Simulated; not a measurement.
**Ni (hcp): from the first guess to the electronic structure**

Computed with an electronic-structure code (DFT HSE06, scalar-relativistic, plane waves, PAW (the target; the first runs use scalar-relativistic PBE), unless a step's input says otherwise).

## (1) The structure to begin with

The structure is hexagonal, space group P6_3/mmc (No. 194). The conventional cell has a = 2.489 Å, b = 2.489 Å, c = 4.065 Å, α = 90.00°, β = 90.00°, γ = 120.00°. Ni (site symmetry -6m2) has 12 Ni at 2.49 Å as nearest neighbours.

Coordinates:

```xyz
2
Lattice="2.4888 0.0000 0.0000 -1.2444 2.1554 0.0000 0.0000 0.0000 4.0651" Properties=species:S:1:pos:R:3 pbc="T T T"
Ni    0.0000    1.4369    3.0488
Ni    1.2444    0.7185    1.0163
```

The moments start at Ni 0.80 μB.

## (2) Full relaxation (PBE, 10×10×6 mesh)

Contents of input.yaml:

```yaml
crystal:
  lattice:
    - [2.4888467156, 0.0, 0.0]
    - [-1.2444233578, 2.1554044818, 0.0]
    - [0.0, 0.0, 4.0651163022]
  atoms:
    - { symbol: Ni, position: [0.3333333333, 0.6666666667, 0.75], spin: 0.8 }
    - { symbol: Ni, position: [0.6666666667, 0.3333333333, 0.25], spin: 0.8 }
basis:
  ecutwfc: 420
  ecutrho_ratio: 4
kpoints:
  mp_grid: { grid: [10, 10, 6] }
hamiltonian:
  xc: pbe
scf:
  occupations: { method: gaussian, width: 0.05 }
output:
  forces: true
  stress: true
  eigenvalues: true
  populations: true
magnetization:
  spin_polarized: true
relax:
  f_tol: 0.03
  max_steps: 60
  cell: { stress_tol: 0.6 }
```

What time and memory should one allow on 4 threads of an x86-64 CPU, shared host?

About 6.5 s, with a peak of 0.4 GiB.
